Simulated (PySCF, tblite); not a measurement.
**C₅H₁₃AsOSi: geometry, infrared bands and NMR shifts**

Wanted: the infrared bands and NMR shifts of C₅H₁₃AsOSi (`CC[SiH2][C@@](C)([AsH2])C=O`), by calculation.

The runs use tblite 0.8.0 and PySCF 2.14.0, with density-fitted response routines of our own; the level of theory stands in each step. All values are computed, except where a source is named. Atoms are numbered from 0 throughout.

### Step 1. Starting geometry

21 atoms, charge 0, multiplicity 1; geometry from: force field or distance geometry start.

Bonds of the start (Å): C0–C1 1.53, C1–Si2 1.84, Si2–C3 1.85, C3–C4 1.52, C3–As5 1.96, C3–C6 1.49, C6–O7 1.22, C0–H8 1.12, C0–H9 1.11, C0–H10 1.10, C1–H11 1.12, C1–H12 1.10, Si2–H13 1.48, Si2–H14 1.48, C4–H15 1.09, C4–H16 1.12, C4–H17 1.12, As5–H18 1.56, As5–H19 1.57, C6–H20 1.07.

### Step 2. Relaxing the molecule with GFN2-xTB

What the job is given:

```
{"job": {"kind": "relax", "xc": "GFN2-xTB", "basis": "xTB"}, "charge": 0, "multiplicity": 1}
C      3.105000    -0.117000    -0.028300
C      1.766400    -0.480800     0.620500
Si     0.529600     0.693700    -0.057800
C     -1.211800     0.082500    -0.054100
C     -1.443700    -0.728600    -1.323700
As    -1.700300    -0.948500     1.540700
C     -2.081900     1.285500    -0.222900
O     -2.951400     1.474200     0.609500
H      2.835900     0.310100    -1.030600
H      3.589500     0.700900     0.539200
H      3.785700    -0.978200    -0.111100
H      1.889800    -0.303100     1.718300
H      1.557000    -1.540100     0.409400
H      0.888000     0.971600    -1.463400
H      0.566600     1.958300     0.705000
H     -1.946100    -1.676000    -1.139700
H     -0.440900    -0.901700    -1.790800
H     -2.023400    -0.113500    -2.060100
H     -3.115000    -1.600100     1.388400
H     -1.700600    -0.012300     2.805700
H     -1.907200     1.940300    -1.055000
```

Command:

```bash
OMP_NUM_THREADS=1 python probes_run.py task.json out
```

This one command runs all jobs of the session in turn.

**Question.** This job is followed by: GFN2-xTB harmonic vibrations, gas phase; GIAO PBE0/pcSseg-1 NMR shielding, non-relativistic, gas phase. Predict these results of the whole session: strongest single infrared mode (GFN2-xTB); zero-point energy (GFN2-xTB); ¹³C shifts against TMS (PBE0/pcSseg-1); ¹H shifts against TMS (PBE0/pcSseg-1, means over atoms taken as alike); ²⁹Si shifts against TMS (PBE0/pcSseg-1); ⁷⁵As shifts against AsH3 (PBE0/pcSseg-1); ¹⁷O shifts against H2O (PBE0/pcSseg-1).

**Answer**, as computed:

```
                                                              quantity                                                value
                             strongest single infrared mode (GFN2-xTB)                                1886 cm⁻¹, 733 km/mol
                                          zero-point energy (GFN2-xTB)                                        99.2 kcal/mol
                                ¹³C shifts against TMS (PBE0/pcSseg-1)                     212.1, 38.5, 19.2, 10.7, 7.1 ppm
¹H shifts against TMS (PBE0/pcSseg-1, means over atoms taken as alike)  10.25, 4.17, 4.12, 3.73, 1.63, 1.26, 1.13, 0.92 ppm
                               ²⁹Si shifts against TMS (PBE0/pcSseg-1)                                            -14.8 ppm
                              ⁷⁵As shifts against AsH3 (PBE0/pcSseg-1)                                              371 ppm
                                ¹⁷O shifts against H2O (PBE0/pcSseg-1)                                            682.6 ppm
```

In words: Relaxing lowered the energy by 1.596 eV in 126 steps; the close pair that moved most is As5–H19, from 1.574 to 1.489 Å. The lowest mode is slightly imaginary (17i cm⁻¹), a soft motion within the noise of the Hessian, so the minimum is not strictly shown. The strongest single mode, at 1886 cm⁻¹, moves mainly H18. Unscaled tight-binding wavenumbers are off by several per cent, some by more. Its intensities can rank the bands wrongly. The most deshielded carbon is C6 (aldehyde carbonyl carbon), at 212.1 ppm: low-lying n→π* states of the double bond to the heteroatom give a large paramagnetic term (-275 ppm). The most deshielded hydrogen is H20 (hydrogen on an aldehyde carbonyl carbon), at 10.25 ppm: deshielded by the polar, anisotropic C=O bond. At PBE0/pcSseg-1: The largest span, 1295 ppm, is at O7, where the paramagnetic term is -746 ppm. Spin-orbit coupling is left out, which matters for shieldings and couplings at and beside the heavy atoms.

Wall times with 21 atoms in the input: PBE0/pcSseg-1 NMR shielding in PySCF, 2.6 min, on one thread of Intel Xeon at 2.5 GHz. Time covers all that its run computed. The hosts were shared with other jobs, which can slow a run.
